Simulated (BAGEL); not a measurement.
# C2H4AlF (SMILES C=[CH][AlH][F]) at B3LYP/6-31G(d) (density fitting with qzvpp-jkfit, spherical functions)

What is the energy change on altering one bond length of C2H4AlF at B3LYP/6-31G* (density fitting with qzvpp-jkfit, spherical functions)? 

The calculation is run with BAGEL 1.2.2.

4 further runs of the same task are left out: 4 set aside as unsound or not needed.

### 1 The structure to begin with

The species is C2H4AlF (8 atoms), meant as a singlet with charge 0. SMILES: `C=[CH][AlH][F]`. The coordinates come from a PBE0-D4/def2-TZVP relaxation. This is one conformer, not always the lowest.

Bond lengths: C1–C2 1.336 Å, C2–Al3 1.926 Å, Al3–F4 1.652 Å, C1–H5 1.089 Å, C1–H6 1.089 Å, C2–H7 1.089 Å, Al3–H8 1.578 Å. Angles: C1–C2–Al3 117.9°, C2–Al3–F4 120.4°, C1–C2–H7 117.5°, Al3–C2–H7 124.6°, C2–C1–H5 121.9°, C2–C1–H6 123.0°, C2–Al3–H8 121.7°, F4–Al3–H8 117.9°, H5–C1–H6 115.1°.

### 2 A single-point energy at B3LYP/6-31G(d) (density fitting with qzvpp-jkfit, spherical functions)

job.json

```json
{ "bagel": [

{
  "title": "molecule",
  "basis": "6-31gs.json",
  "df_basis": "qzvpp-jkfit",
  "angstrom": true,
  "geometry": [
    { "atom": "C", "xyz": [    0.611900,    1.238300,   -0.082900 ] },
    { "atom": "C", "xyz": [   -0.207300,    0.389100,    0.543300 ] },
    { "atom": "Al", "xyz": [   -0.435800,   -1.365900,   -0.215900 ] },
    { "atom": "F", "xyz": [   -1.430800,   -2.467800,    0.507700 ] },
    { "atom": "H", "xyz": [    1.139800,    0.961500,   -0.994300 ] },
    { "atom": "H", "xyz": [    0.802500,    2.249300,    0.272800 ] },
    { "atom": "H", "xyz": [   -0.698800,    0.740100,    1.449200 ] },
    { "atom": "H", "xyz": [    0.310600,   -1.801800,   -1.535700 ] }
  ]
},
{
  "title": "ks",
  "xc_func": "b3lyp"
},
{
  "title": "print",
  "file": "orbitals.molden",
  "orbitals": true
}

]}
```

The basis set 6-31G* is read from a file made from the Basis Set Exchange's data (not shown).

The run is started by

```sh
BAGEL_NUM_THREADS=1 BAGEL job.json > job.out
```

Output:

```text
* using 1 threads per process

  ===============================================================
  ===============================================================

  *** Geometry ***

  { "atom" : "C", "xyz" : [      1.156323,      2.340048,     -0.156658 ] },
  { "atom" : "C", "xyz" : [     -0.391740,      0.735292,      1.026688 ] },
  { "atom" : "Al", "xyz" : [     -0.823543,     -2.581177,     -0.407992 ] },
  { "atom" : "F", "xyz" : [     -2.703820,     -4.663466,      0.959414 ] },
  { "atom" : "H", "xyz" : [      2.153910,      1.816972,     -1.878955 ] },
  { "atom" : "H", "xyz" : [      1.516505,      4.250561,      0.515517 ] },
  { "atom" : "H", "xyz" : [     -1.320541,      1.398586,      2.738591 ] },
  { "atom" : "H", "xyz" : [      0.586949,     -3.404909,     -2.902052 ] },

  Number of auxiliary basis functions:      427

  Since a DF basis is specified, we compute 2- and 3-index integrals:
    o Being stored without compression. Storage requirement is 0.016 GB

  Number of basis functions:       68
  Number of electrons      :       38

    * METHOD: MOLECULE                             0.15

  *** Kohn-Sham DFT ***

    * Removing 13454 points whose weight is below 1.00e-10
    * Grid points: 105794

  === Nuclear Repulsion ===
   136.2234026908

       - DIIS with orbital gradients will be used.

  === KS iteration (b3lyp / 6-31gs.json) ===
      0       -393.98015810          0.14390235           0.21
      1       -361.36385067          0.17158252           0.20
      2       -333.00395358          0.17640125           0.20
      3       -374.21090890          0.20445329           0.20
      4       -411.69980451          0.10507837           0.20
      5       -420.27585299          0.04211776           0.20
      6       -420.58247662          0.03276445           0.20
      7       -420.92903956          0.00336798           0.20
      8       -420.93245497          0.00120249           0.21
      9       -420.93287903          0.00038434           0.21
     10       -420.93293164          0.00008998           0.21
     11       -420.93293534          0.00000625           0.21
     12       -420.93293535          0.00000397           0.21
     13       -420.93293535          0.00000092           0.21
     14       -420.93293535          0.00000044           0.21
     15       -420.93293535          0.00000012           0.20
     16       -420.93293535          0.00000003           0.21
     17       -420.93293535          0.00000001           0.21
    * SCF iteration converged.

    * Permanent dipole moment:
           (   -0.354887,    -0.681366,     0.080226) a.u.

    * METHOD: KS                                   4.01

    * METHOD: PRINT                                0.01

  ===============================================================
```

Wall time 4.5 s (1 thread of Arm Neoverse V2, shared host); peak memory 0.35 GiB.

### 3 The distorted shape, same level

job.json

```json
{ "bagel" : [

{
  "title" : "molecule",
  "basis" : "6-31gs.json",
  "df_basis" : "qzvpp-jkfit",
  "angstrom" : "true",
  "geometry" : [
    { "atom" : "C", "xyz" : [       1.005103,       0.957498,      -0.807626 ] },
    { "atom" : "C", "xyz" : [       0.185903,       0.108298,      -0.181426 ] },
    { "atom" : "Al", "xyz" : [      -0.042597,      -1.646702,      -0.940626 ] },
    { "atom" : "F", "xyz" : [      -1.037597,      -2.748602,      -0.217026 ] },
    { "atom" : "H", "xyz" : [       1.533003,       0.680698,      -1.719026 ] },
    { "atom" : "H", "xyz" : [       1.195703,       1.968498,      -0.451926 ] },
    { "atom" : "H", "xyz" : [      -0.698800,       0.740100,       1.449200 ] },
    { "atom" : "H", "xyz" : [       0.703803,      -2.082602,      -2.260426 ] }
  ]
},

{
  "title" : "ks",
  "xc_func" : "b3lyp"
},

{
  "title" : "print",
  "file" : "orbitals.molden",
  "orbitals" : "true"
}

]}
```

The basis set 6-31G* is read from a file made from the Basis Set Exchange's data (not shown).

The run is started by

```sh
BAGEL_NUM_THREADS=1 BAGEL job.json > job.out
```

Output:

```text
* using 1 threads per process

  ===============================================================
  ===============================================================

  *** Geometry ***

  { "atom" : "C", "xyz" : [      1.899369,      1.809409,     -1.526192 ] },
  { "atom" : "C", "xyz" : [      0.351306,      0.204654,     -0.342845 ] },
  { "atom" : "Al", "xyz" : [     -0.080497,     -3.111816,     -1.777526 ] },
  { "atom" : "F", "xyz" : [     -1.960774,     -5.194105,     -0.410120 ] },
  { "atom" : "H", "xyz" : [      2.896956,      1.286333,     -3.248488 ] },
  { "atom" : "H", "xyz" : [      2.259551,      3.719922,     -0.854016 ] },
  { "atom" : "H", "xyz" : [     -1.320541,      1.398586,      2.738591 ] },
  { "atom" : "H", "xyz" : [      1.329995,     -3.935547,     -4.271586 ] },

  Number of auxiliary basis functions:      427

  Since a DF basis is specified, we compute 2- and 3-index integrals:
    o Being stored without compression. Storage requirement is 0.016 GB

  Number of basis functions:       68
  Number of electrons      :       38

    * METHOD: MOLECULE                             0.14

  *** Kohn-Sham DFT ***

    * Removing 12718 points whose weight is below 1.00e-10
    * Grid points: 106530

  === Nuclear Repulsion ===
   133.7064492250

       - DIIS with orbital gradients will be used.

  === KS iteration (b3lyp / 6-31gs.json) ===
      0       -394.13520753          0.13852551           0.20
      1       -366.29706716          0.15567265           0.20
      2       -333.83489296          0.17539412           0.20
      3       -391.36564468          0.17630894           0.20
      4       -411.86226276          0.11176440           0.20
      5       -419.51565053          0.05402474           0.20
      6       -419.14468882          0.06136743           0.20
      7       -403.55707564          0.11319841           0.20
      8       -420.38776953          0.03251072           0.21
      9       -420.46555914          0.03060328           0.21
     10       -420.70287612          0.01644042           0.21
     11       -420.80376690          0.00386080           0.20
     12       -420.81010407          0.00074445           0.21
     13       -420.81020725          0.00068996           0.21
     14       -420.81040296          0.00003444           0.21
     15       -420.81040332          0.00001803           0.20
     16       -420.81040340          0.00001082           0.20
     17       -420.81040343          0.00000322           0.20
     18       -420.81040344          0.00000059           0.20
     19       -420.81040344          0.00000029           0.20
     20       -420.81040344          0.00000008           0.20
     21       -420.81040344          0.00000001           0.20
     22       -420.81040344          0.00000001           0.20
     23       -420.81040344          0.00000000           0.20
    * SCF iteration converged.

    * Permanent dipole moment:
           (   -0.615164,    -0.524842,     0.541877) a.u.

    * METHOD: KS                                   5.20

    * METHOD: PRINT                                0.01

  ===============================================================
```

Run time: 5.7 s. Hardware: 1 thread of Arm Neoverse V2, shared host; peak memory 0.36 GiB.

### 4 What came out

At B3LYP/6-31G* (density fitting with qzvpp-jkfit, spherical functions):

| quantity | value |
| --- | --- |
| first shape: total energy | -420.93294 Eh |
| first shape: dipole moment | 1.96 D |
| first shape: HOMO energy | -7.82 eV |
| first shape: LUMO energy | -1.34 eV |
| first shape: HOMO–LUMO gap | 6.48 eV |
| distorted shape: total energy | -420.81040 Eh |
| distorted shape: dipole moment | 2.47 D |
| distorted shape: HOMO energy | -7.28 eV |
| distorted shape: LUMO energy | -1.95 eV |
| distorted shape: HOMO–LUMO gap | 5.33 eV |
| energy change with the C2–H7 bond stretched from 1.089 to 1.960 Å | 3.334 eV |

In words: With the C2–H7 bond stretched from 1.089 to 1.960 Å the energy rises by 3.33 eV (322 kJ/mol). The first shape isn't relaxed at this level, so the change isn't measured from a minimum.
